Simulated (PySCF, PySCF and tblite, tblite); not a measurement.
# C₆H₄O₃S: telling isomers apart by computed NMR, part 2 of 4

PySCF and tblite. Atoms count from 0. Earlier steps stand in the parts before.

## Step 8: Single-point energy, isomer B, conformer 1: PBE0/def2-SVP in dimethylsulfoxide

The job: settings as JSON, then the geometry in Å.

```
{"job": {"xc": "PBE0", "basis": "def2-SVP", "solvent": "dimethylsulfoxide", "kind": "sp"}, "charge": 0, "multiplicity": 1}
O     -0.622144     2.982084    -0.393985
C     -0.361797     1.801874    -0.238703
C      1.016036     1.311261    -0.172096
C      1.298836     0.007213    -0.001174
O      2.543115    -0.479849     0.064272
C      0.225710    -1.008884     0.130046
O      0.519410    -2.183382     0.283304
C     -1.160287    -0.515343     0.064638
S     -2.394981    -1.738348     0.225111
C     -1.421685     0.795164    -0.107563
H      1.807390     2.038793    -0.265882
H      2.483632    -1.445924     0.190364
H     -1.496835    -2.724094     0.355646
H     -2.437078     1.158963    -0.156145
```

Standard output:

```text
coarse grid: 13880 points
cycle   1  E = -853.4189547447  dE =  2.075e+00  |g| = 1.131e+00  |ddm| = 4.938e+00
cycle   2  E = -852.6442883595  dE =  7.747e-01  |g| = 2.264e+00  |ddm| = 4.467e+00
cycle   3  E = -853.6680836614  dE = -1.024e+00  |g| = 1.886e-01  |ddm| = 3.424e+00
cycle   4  E = -853.6742887248  dE = -6.205e-03  |g| = 1.042e-01  |ddm| = 3.014e-01
cycle   5  E = -853.6764445099  dE = -2.156e-03  |g| = 2.443e-02  |ddm| = 1.205e-01
cycle   6  E = -853.6765760392  dE = -1.315e-04  |g| = 6.811e-03  |ddm| = 3.003e-02
cycle   7  E = -853.6765853897  dE = -9.350e-06  |g| = 2.503e-03  |ddm| = 8.386e-03
final grid: 134112 points
cycle   8  E = -853.7937056777  dE =  2.872e-06  |g| = 1.623e-02  |ddm| = 5.501e-02
cycle   9  E = -853.7935494276  dE =  1.563e-04  |g| = 3.214e-02  |ddm| = 4.965e-02
cycle  10  E = -853.7937602061  dE = -2.108e-04  |g| = 1.891e-03  |ddm| = 3.418e-02
cycle  11  E = -853.7937610028  dE = -7.967e-07  |g| = 3.594e-04  |ddm| = 2.467e-03
cycle  12  E = -853.7937610267  dE = -2.388e-08  |g| = 1.198e-04  |ddm| = 5.335e-04
cycle  13  E = -853.7937610296  dE = -2.928e-09  |g| = 4.644e-05  |ddm| = 1.800e-04
cycle  14  E = -853.7937610301  dE = -4.861e-10  |g| = 1.317e-05  |ddm| = 6.244e-05
converged SCF energy = -853.7937610301
```

Wall time 47 s (1 thread of Intel Xeon at 2.50GHz, shared host); peak memory 0.67 GiB.

In short: HOMO -6.94 eV, LUMO -3.58 eV; dipole 3.84 D.

## Step 9: Shieldings, isomer B, conformer 2: wB97X-D/pcSseg-1 in dimethylsulfoxide

The job: settings as JSON, then the geometry in Å.

```
{"job": {"xc": "wB97X-D", "basis": "pcSseg-1", "solvent": "dimethylsulfoxide", "kind": "nmr", "pop": false}, "charge": 0, "multiplicity": 1}
O      0.000436     2.835253    -0.716253
C     -0.066231     1.656137    -0.415896
C     -1.337563     0.975185    -0.184494
C     -1.394117    -0.327858     0.145691
O     -2.529972    -0.994618     0.366773
C     -0.160895    -1.149650     0.293816
O     -0.256614    -2.324506     0.592334
C      1.116433    -0.458660     0.061779
S      2.507549    -1.500634     0.260436
C      1.152568     0.844780    -0.267736
H     -2.239255     1.558590    -0.288684
H     -2.293479    -1.917620     0.587176
H      3.415867    -0.560600    -0.015754
H      2.084593     1.363730    -0.441354
```

Standard output:

```text
coarse grid: 13880 points
cycle   1  E = -854.2518674196  dE =  2.461e+00  |g| = 1.269e+00  |ddm| = 4.031e+00
cycle   2  E = -853.8861933660  dE =  3.657e-01  |g| = 1.958e+00  |ddm| = 3.231e+00
cycle   3  E = -854.5721204931  dE = -6.859e-01  |g| = 1.072e-01  |ddm| = 2.122e+00
cycle   4  E = -854.5740292974  dE = -1.909e-03  |g| = 7.248e-02  |ddm| = 1.435e-01
cycle   5  E = -854.5750013308  dE = -9.720e-04  |g| = 1.666e-02  |ddm| = 7.772e-02
cycle   6  E = -854.5750773108  dE = -7.598e-05  |g| = 6.095e-03  |ddm| = 2.826e-02
cycle   7  E = -854.5750908510  dE = -1.354e-05  |g| = 2.391e-03  |ddm| = 1.239e-02
cycle   8  E = -854.5750940059  dE = -3.155e-06  |g| = 1.051e-03  |ddm| = 6.762e-03
final grid: 134112 points
cycle   9  E = -854.6677288248  dE = -1.331e-04  |g| = 4.450e-03  |ddm| = 5.360e-02
cycle  10  E = -854.6677319196  dE = -3.095e-06  |g| = 3.108e-03  |ddm| = 9.600e-03
cycle  11  E = -854.6677336472  dE = -1.728e-06  |g| = 8.367e-04  |ddm| = 2.845e-03
cycle  12  E = -854.6677338137  dE = -1.666e-07  |g| = 3.564e-04  |ddm| = 1.649e-03
cycle  13  E = -854.6677338452  dE = -3.143e-08  |g| = 1.125e-04  |ddm| = 5.529e-04
cycle  14  E = -854.6677338505  dE = -5.313e-09  |g| = 4.996e-05  |ddm| = 2.813e-04
cycle  15  E = -854.6677338518  dE = -1.323e-09  |g| = 2.259e-05  |ddm| = 1.228e-04
cycle  16  E = -854.6677338521  dE = -3.147e-10  |g| = 6.518e-06  |ddm| = 6.217e-05
converged SCF energy = -854.6677338521

GIAO shielding tensors (ppm)
atom      isotropic    diamagn.    paramagn.     s11        s22        s33       span
  0 O     -311.417     404.142    -715.560   -941.775   -340.106    347.629   1289.404
  1 C       -6.620     249.893    -256.513    -89.882    -42.498    112.519    202.401
  2 C       74.520     254.383    -179.863     -2.586     87.834    138.312    140.898
  3 C       23.002     257.602    -234.600    -78.419     32.058    115.366    193.785
  4 O      217.716     388.396    -170.680    144.195    198.237    310.716    166.520
  5 C       -2.866     248.714    -251.580    -91.301    -24.002    106.704    198.005
  6 O     -256.414     398.279    -654.693   -818.927   -354.771    404.456   1223.382
  7 C       33.522     267.357    -233.836    -65.215     34.357    131.423    196.638
  8 S      523.798    1054.784    -530.987    336.066    471.414    763.912    427.846
  9 C       47.515     252.746    -205.231    -54.663     74.878    122.329    176.992
 10 H       25.625      29.322      -3.698     23.103     24.823     28.948      5.845
 11 H       24.217      32.033      -7.816     14.756     23.827     34.069     19.313
 12 H       27.252      28.308      -1.056     20.955     25.401     35.400     14.445
 13 H       24.803      32.219      -7.417     22.197     22.246     29.965      7.768
```

It took 2.3 min on 1 thread of Intel Xeon at 2.50GHz, shared host; peak memory 1.1 GiB.

This run: HOMO -8.91 eV, LUMO -2.04 eV; dipole 2.42 D.

## Step 10: Single-point energy, isomer B, conformer 2: PBE0/def2-SVP in dimethylsulfoxide

The job, as its differences from that of step 9:

```diff
@@ -1,2 +1,2 @@
-{"job": {"xc": "wB97X-D", "basis": "pcSseg-1", "solvent": "dimethylsulfoxide", "kind": "nmr", "pop": false}, "charge": 0, "multiplicity": 1}
+{"job": {"xc": "PBE0", "basis": "def2-SVP", "solvent": "dimethylsulfoxide", "kind": "sp"}, "charge": 0, "multiplicity": 1}
 O      0.000436     2.835253    -0.716253
```

Standard output:

```text
coarse grid: 13880 points
cycle   1  E = -853.4159987117  dE =  2.074e+00  |g| = 1.135e+00  |ddm| = 4.953e+00
cycle   2  E = -852.6393933571  dE =  7.766e-01  |g| = 2.271e+00  |ddm| = 4.629e+00
cycle   3  E = -853.6672344078  dE = -1.028e+00  |g| = 1.890e-01  |ddm| = 3.523e+00
cycle   4  E = -853.6735576414  dE = -6.323e-03  |g| = 1.030e-01  |ddm| = 3.025e-01
cycle   5  E = -853.6756485095  dE = -2.091e-03  |g| = 2.511e-02  |ddm| = 1.224e-01
cycle   6  E = -853.6757858289  dE = -1.373e-04  |g| = 6.930e-03  |ddm| = 2.993e-02
cycle   7  E = -853.6757950929  dE = -9.264e-06  |g| = 2.559e-03  |ddm| = 8.582e-03
final grid: 134112 points
cycle   8  E = -853.7931751082  dE =  6.032e-06  |g| = 1.676e-02  |ddm| = 4.936e-02
cycle   9  E = -853.7930089083  dE =  1.662e-04  |g| = 3.320e-02  |ddm| = 5.108e-02
cycle  10  E = -853.7932328309  dE = -2.239e-04  |g| = 1.820e-03  |ddm| = 3.565e-02
cycle  11  E = -853.7932335439  dE = -7.130e-07  |g| = 3.650e-04  |ddm| = 2.397e-03
cycle  12  E = -853.7932335690  dE = -2.506e-08  |g| = 1.222e-04  |ddm| = 5.174e-04
cycle  13  E = -853.7932335721  dE = -3.117e-09  |g| = 4.642e-05  |ddm| = 1.828e-04
cycle  14  E = -853.7932335726  dE = -5.427e-10  |g| = 1.041e-05  |ddm| = 6.441e-05
converged SCF energy = -853.7932335726
```

Wall time 36 s (1 thread of Intel Xeon at 2.50GHz, shared host); peak memory 0.66 GiB.

This run: HOMO -6.97 eV, LUMO -3.52 eV; dipole 2.55 D.

## Step 11: Boltzmann average, isomer B: properties at wB97X-D/pcSseg-1 in dimethylsulfoxide

The job: settings as JSON, then the geometry in Å.

```
{"job": {"study": "conf", "smiles": "O=C1C=C(O)C(=O)C(S)=C1", "search": {"seed": 9188, "n_embed": 90, "ff_keep": 18, "window": 2.5, "nmax": 4, "temps": [250, 298.15, 350], "t_ref": 298.15, "order": 0.0005}, "level": {"nmr": {"xc": "wB97X-D", "basis": "pcSseg-1", "solvent": "dimethylsulfoxide"}, "sp": {"xc": "PBE0", "basis": "def2-SVP", "solvent": "dimethylsulfoxide"}}, "kind": "conf"}, "charge": 0, "multiplicity": 1}
O     -0.622144     2.982084    -0.393985
C     -0.361797     1.801874    -0.238703
C      1.016036     1.311261    -0.172096
C      1.298836     0.007213    -0.001174
O      2.543115    -0.479849     0.064272
C      0.225710    -1.008884     0.130046
O      0.519410    -2.183382     0.283304
C     -1.160287    -0.515343     0.064638
S     -2.394981    -1.738348     0.225111
C     -1.421685     0.795164    -0.107563
H      1.807390     2.038793    -0.265882
H      2.483632    -1.445924     0.190364
H     -1.496835    -2.724094     0.355646
H     -2.437078     1.158963    -0.156145
```

Standard output:

```text
conformer  sym    E(xTB)   E(DFT)   G(298.15 K)  weight  dipole/D
    1     Cs      0.000    0.000    0.000   0.5521    3.842
    2     Cs      2.593    0.383    0.124   0.4479    2.546

mean shielding (ppm) by class
class atoms           250 K   298.15 K      350 K
  0 O  0           -315.346   -315.166   -315.023
  1 C  1             -6.608     -6.608     -6.609
  2 C  2             73.585     73.628     73.661
  3 C  3             23.186     23.178     23.171
  4 O  4            217.268    217.288    217.305
  5 C  5             -2.076     -2.112     -2.141
  6 O  6           -255.216   -255.272   -255.315
  7 C  7             33.732     33.722     33.714
  8 S  8            549.418     548.24     547.31
  9 C  9             48.948     48.882      48.83
 10 H  10            25.597     25.598     25.599
 11 H  11            24.286     24.282      24.28
 12 H  12            26.213     26.261     26.299
 13 H  13            24.811      24.81      24.81
```

The search (ETKDG and KDG, MMFF94s, GFN2-xTB) embedded 90 structures, kept 2 distinct ones after the force field and 2 after xTB; 2 were carried on (window 2.5 kcal/mol at the search's own energies). Energies: PBE0/def2-SVP in dimethylsulfoxide with D3(BJ).

Conformer by conformer (298 K):

| no. | group | mirror pair | ΔE xTB | ΔE DFT | ΔG | weight (%) | μ (D) | C2–C3–O4–H11 (°) | C5–C7–S8–H12 (°) | A, B, C (GHz) |
| --- | --- | --- | --- | --- | --- | --- | --- | --- | --- | --- |
| 1 | Cs | no | 0.00 | 0.00 | 0.00 | 55.2 | 3.84 | -180 | 0 | 1.51, 1.09, 0.63 |
| 2 | Cs | no | 2.59 | 0.38 | 0.12 | 44.8 | 2.55 | 180 | -180 | 1.50, 1.09, 0.63 |

Energies in kcal/mol. ΔG holds xTB vibrations and rotation, symmetry numbers and mirror pairs.

Weights (%) by temperature:

| no. | 250 K | 298 K | 350 K |
| --- | --- | --- | --- |
| 1 | 57.9 | 55.2 | 53.1 |
| 2 | 42.1 | 44.8 | 46.9 |

How the weights hang on the way they are made:

| scheme | 1 | 2 | mean μ (D) |
| --- | --- | --- | --- |
| DFT free energy | 55 | 45 | 3.26 |
| DFT energy, symmetry counted | 66 | 34 | 3.40 |
| DFT energy alone | 66 | 34 | 3.40 |
| xTB energy, symmetry counted | 99 | 1 | 3.83 |
| xTB free energy | 98 | 2 | 3.82 |
| lowest conformer only | 100 | 0 | 3.84 |
| equal weights | 50 | 50 | 3.19 |

Shifts against references run at the same level (13C TMS 188.0, 1H TMS 31.81 ppm of shielding), by class of atoms, at 298 K:

| atoms | environment | no. 1 | no. 2 | average |
| --- | --- | --- | --- | --- |
| C1 | ketone carbonyl carbon | 194.6 | 194.6 | 194.6 |
| C5 | ketone carbonyl carbon | 189.5 | 190.9 | 190.1 |
| C3 | alkene carbon bearing oxygen | 164.7 | 165.0 | 164.8 |
| C7 | β carbon of a C=C–C=O unit | 154.1 | 154.5 | 154.3 |
| C9 | β carbon of a C=C–C=O unit | 138.0 | 140.5 | 139.1 |
| C2 | β carbon of a C=C–C=O unit | 115.1 | 113.5 | 114.4 |
| H11 | hydrogen on an enol oxygen | 7.47 | 7.59 | 7.52 |
| H13 | hydrogen on a β carbon of a C=C–C=O unit | 6.99 | 7.00 | 7.00 |
| H10 | hydrogen on a β carbon of a C=C–C=O unit | 6.23 | 6.18 | 6.21 |
| H12 | hydrogen on a thiol sulfur | 6.35 | 4.55 | 5.55 |
| O0 | ketone oxygen | -318.2 (σ) | -311.4 (σ) | -315.2 (σ) |
| O6 | ketone oxygen | -254.3 (σ) | -256.4 (σ) | -255.3 (σ) |
| O4 | enol oxygen | 216.9 (σ) | 217.7 (σ) | 217.3 (σ) |
| S8 | thiol sulfur | 568 (σ) | 524 (σ) | 548 (σ) |

Effective distances for nuclear Overhauser effects, ⟨r⁻⁶⟩^(−1/6) over all pairs of two classes (Å): H12···H13 2.70; H10···H11 3.58.

## Step 12: GFN2-xTB relaxation, isomer C, conformer 1

The job: settings as JSON, then the geometry in Å.

```
{"job": {"xc": "GFN2-xTB", "basis": "xTB", "kind": "relax"}, "charge": 0, "multiplicity": 1}
O     -1.135400     2.446000    -0.337200
C     -0.792400     1.295900    -0.150500
C     -1.727800     0.251900     0.295600
C     -1.333300    -0.991300     0.491800
C      0.074900    -1.404500     0.314900
O      0.395200    -2.568900     0.508800
C      1.042600    -0.348900    -0.136000
S      2.693700    -0.861500    -0.343600
C      0.640500     0.906300    -0.340600
O      1.487000     1.922400    -0.746200
H     -2.769700     0.561300     0.428700
H     -2.019300    -1.780900     0.821400
H      2.504300    -2.155700    -0.002700
H      0.939000     2.727500    -0.826500
```

Standard output:

```text
step      E/eV     max force
  0    -823.73474    2.106
  1    -823.78861    1.426
  2    -823.82037    0.550
  3    -823.83150    0.381
  4    -823.84189    0.345
  5    -823.84981    0.173
  6    -823.85316    0.167
  7    -823.85619    0.173
  8    -823.85771    0.110
  9    -823.85847    0.089
 10    -823.85897    0.066
 11    -823.85942    0.069
 12    -823.85969    0.044
 13    -823.85985    0.038
 14    -823.85985    0.038
 15    -823.85992    0.033
 16    -823.86005    0.024
 17    -823.86011    0.024
 18    -823.86022    0.023
 19    -823.86035    0.033
 20    -823.86047    0.028
 21    -823.86056    0.032
 22    -823.86061    0.027
 23    -823.86066    0.017
 24    -823.86070    0.016
 25    -823.86072    0.011
 26    -823.86073    0.009
 27    -823.86074    0.009
 28    -823.86075    0.008
 29    -823.86075    0.005
 30    -823.86075    0.004
 31    -823.86075    0.003
```

Relaxing gained 0.126 eV and moved the atoms by 0.04 Å on average (rms).

**GFN2-xTB relaxation, isomer C, conformer 2**

The job: settings as JSON, then the geometry in Å.

```
{"job": {"xc": "GFN2-xTB", "basis": "xTB", "kind": "relax"}, "charge": 0, "multiplicity": 1}
O      0.178700    -2.574800    -0.031100
C     -0.147000    -1.382100     0.003500
C     -1.526600    -0.961800     0.198700
C     -1.850300     0.345400     0.230800
C     -0.826700     1.397200     0.116300
O     -1.189100     2.569300     0.155700
C      0.592400     0.964700    -0.080100
S      1.798000     2.212900    -0.224900
C      0.911100    -0.345300    -0.119200
O      2.206500    -0.793900    -0.286600
H     -2.284000    -1.740600     0.288600
H     -2.874600     0.673600     0.374500
H      2.856300     1.409200    -0.360000
H      2.154600    -1.774200    -0.288200
```

Standard output:

```text
step      E/eV     max force
  0    -823.67035    1.305
  1    -823.71143    1.156
  2    -823.74097    0.406
  3    -823.75373    0.338
  4    -823.76756    0.464
  5    -823.77350    0.230
  6    -823.77800    0.187
  7    -823.78072    0.166
  8    -823.78224    0.115
  9    -823.78296    0.057
 10    -823.78351    0.094
 11    -823.78401    0.087
 12    -823.78435    0.052
 13    -823.78452    0.026
 14    -823.78452    0.026
 15    -823.78457    0.020
 16    -823.78465    0.027
 17    -823.78467    0.015
 18    -823.78469    0.021
 19    -823.78472    0.024
 20    -823.78473    0.017
 21    -823.78475    0.018
 22    -823.78477    0.025
 23    -823.78479    0.022
 24    -823.78480    0.010
 25    -823.78480    0.007
 26    -823.78481    0.008
 27    -823.78481    0.009
 28    -823.78481    0.005
 29    -823.78482    0.005
 30    -823.78482    0.005
 31    -823.78482    0.004
 32    -823.78482    0.002
```

The energy fell by 0.114 eV, and the atoms moved 0.04 Å (root mean square).

## Step 13: Shieldings, isomer C, conformer 1: wB97X-D/pcSseg-1 in dimethylsulfoxide

The job: settings as JSON, then the geometry in Å.

```
{"job": {"xc": "wB97X-D", "basis": "pcSseg-1", "solvent": "dimethylsulfoxide", "kind": "nmr", "pop": false}, "charge": 0, "multiplicity": 1}
O     -1.110294     2.470383    -0.351186
C     -0.784369     1.308208    -0.147000
C     -1.719284     0.259064     0.285771
C     -1.312291    -0.993105     0.493862
C      0.092262    -1.413414     0.307122
O      0.450605    -2.560438     0.499989
C      1.029541    -0.368849    -0.123745
S      2.691755    -0.857948    -0.344870
C      0.615610     0.908931    -0.337088
O      1.452001     1.881533    -0.731854
H     -2.746821     0.563678     0.423291
H     -1.987481    -1.774544     0.811748
H      2.406196    -2.121797     0.006339
H      0.921892     2.697825    -0.814547
```

Standard output:

```text
coarse grid: 13880 points
cycle   1  E = -854.2651195995  dE =  2.450e+00  |g| = 1.247e+00  |ddm| = 4.063e+00
cycle   2  E = -853.8999944979  dE =  3.651e-01  |g| = 1.941e+00  |ddm| = 2.920e+00
cycle   3  E = -854.5720066285  dE = -6.720e-01  |g| = 9.451e-02  |ddm| = 1.904e+00
cycle   4  E = -854.5735466417  dE = -1.540e-03  |g| = 6.711e-02  |ddm| = 1.483e-01
cycle   5  E = -854.5743524375  dE = -8.058e-04  |g| = 1.587e-02  |ddm| = 7.366e-02
cycle   6  E = -854.5744156241  dE = -6.319e-05  |g| = 5.477e-03  |ddm| = 2.525e-02
cycle   7  E = -854.5744250291  dE = -9.405e-06  |g| = 2.084e-03  |ddm| = 1.076e-02
final grid: 134112 points
cycle   8  E = -854.6675630587  dE = -1.540e-04  |g| = 4.896e-03  |ddm| = 5.566e-02
cycle   9  E = -854.6675664113  dE = -3.353e-06  |g| = 3.501e-03  |ddm| = 1.087e-02
cycle  10  E = -854.6675688896  dE = -2.478e-06  |g| = 9.572e-04  |ddm| = 3.683e-03
cycle  11  E = -854.6675691293  dE = -2.398e-07  |g| = 4.235e-04  |ddm| = 1.718e-03
cycle  12  E = -854.6675691757  dE = -4.636e-08  |g| = 1.557e-04  |ddm| = 6.936e-04
cycle  13  E = -854.6675691839  dE = -8.232e-09  |g| = 4.586e-05  |ddm| = 3.022e-04
cycle  14  E = -854.6675691860  dE = -2.128e-09  |g| = 2.588e-05  |ddm| = 1.522e-04
cycle  15  E = -854.6675691866  dE = -5.384e-10  |g| = 9.626e-06  |ddm| = 6.563e-05
converged SCF energy = -854.6675691866

GIAO shielding tensors (ppm)
atom      isotropic    diamagn.    paramagn.     s11        s22        s33       span
  0 O     -275.863     401.988    -677.851   -874.849   -349.394    396.654   1271.503
  1 C       -3.418     252.188    -255.607    -91.528    -28.942    110.214    201.742
  2 C       44.991     256.545    -211.554    -69.380     61.187    143.166    212.546
  3 C       39.988     255.903    -215.915    -77.310     58.256    139.019    216.329
  4 C       -3.220     248.264    -251.484    -88.953    -34.603    113.897    202.850
  5 O     -290.782     401.985    -692.767   -899.862   -338.171    365.688   1265.550
  6 C       63.000     264.334    -201.333     -5.774     63.542    131.233    137.008
  7 S      608.718    1054.777    -446.059    382.835    680.807    762.512    379.678
  8 C       29.841     249.893    -220.051    -60.964     35.279    115.209    176.173
  9 O      215.554     387.690    -172.136    149.775    186.968    309.920    160.144
 10 H       24.703      29.327      -4.624     23.140     23.305     27.665      4.525
 11 H       24.579      29.464      -4.885     22.939     22.956     27.841      4.902
 12 H       25.756      29.451      -3.695     16.972     24.333     35.962     18.991
 13 H       24.143      31.316      -7.173     14.227     22.664     35.538     21.311
```

It took 2.1 min on 1 thread of Intel Xeon at 2.50GHz, shared host; peak memory 1.1 GiB.

This run: HOMO -8.42 eV, LUMO -2.11 eV; dipole 3.22 D.

## Step 14: Single-point energy, isomer C, conformer 1: PBE0/def2-SVP in dimethylsulfoxide

The job, as its differences from that of step 13:

```diff
@@ -1,2 +1,2 @@
-{"job": {"xc": "wB97X-D", "basis": "pcSseg-1", "solvent": "dimethylsulfoxide", "kind": "nmr", "pop": false}, "charge": 0, "multiplicity": 1}
+{"job": {"xc": "PBE0", "basis": "def2-SVP", "solvent": "dimethylsulfoxide", "kind": "sp"}, "charge": 0, "multiplicity": 1}
 O     -1.110294     2.470383    -0.351186
```

Standard output:

```text
coarse grid: 13880 points
cycle   1  E = -853.4347068484  dE =  2.056e+00  |g| = 1.105e+00  |ddm| = 5.016e+00
cycle   2  E = -852.6733582161  dE =  7.613e-01  |g| = 2.249e+00  |ddm| = 4.526e+00
cycle   3  E = -853.6689586066  dE = -9.956e-01  |g| = 1.708e-01  |ddm| = 3.407e+00
cycle   4  E = -853.6742006611  dE = -5.242e-03  |g| = 9.490e-02  |ddm| = 3.043e-01
cycle   5  E = -853.6760379549  dE = -1.837e-03  |g| = 2.231e-02  |ddm| = 1.255e-01
cycle   6  E = -853.6761418697  dE = -1.039e-04  |g| = 7.537e-03  |ddm| = 3.128e-02
cycle   7  E = -853.6761533150  dE = -1.145e-05  |g| = 2.791e-03  |ddm| = 1.096e-02
cycle   8  E = -853.6761547456  dE = -1.431e-06  |g| = 1.071e-03  |ddm| = 4.045e-03
final grid: 134112 points
cycle   9  E = -853.7937625511  dE = -3.791e-06  |g| = 1.487e-02  |ddm| = 5.599e-02
cycle  10  E = -853.7936349547  dE =  1.276e-04  |g| = 2.925e-02  |ddm| = 4.579e-02
cycle  11  E = -853.7938077907  dE = -1.728e-04  |g| = 1.990e-03  |ddm| = 3.274e-02
cycle  12  E = -853.7938086868  dE = -8.961e-07  |g| = 3.429e-04  |ddm| = 2.944e-03
cycle  13  E = -853.7938087074  dE = -2.063e-08  |g| = 1.178e-04  |ddm| = 4.739e-04
cycle  14  E = -853.7938087103  dE = -2.879e-09  |g| = 4.212e-05  |ddm| = 1.779e-04
cycle  15  E = -853.7938087106  dE = -3.001e-10  |g| = 1.940e-05  |ddm| = 5.902e-05
converged SCF energy = -853.7938087106
```

Wall time 34 s (1 thread of Intel Xeon at 2.50GHz, shared host); peak memory 0.66 GiB.

This run: HOMO -6.47 eV, LUMO -3.59 eV; dipole 2.84 D.

[end of part 2 of 4]
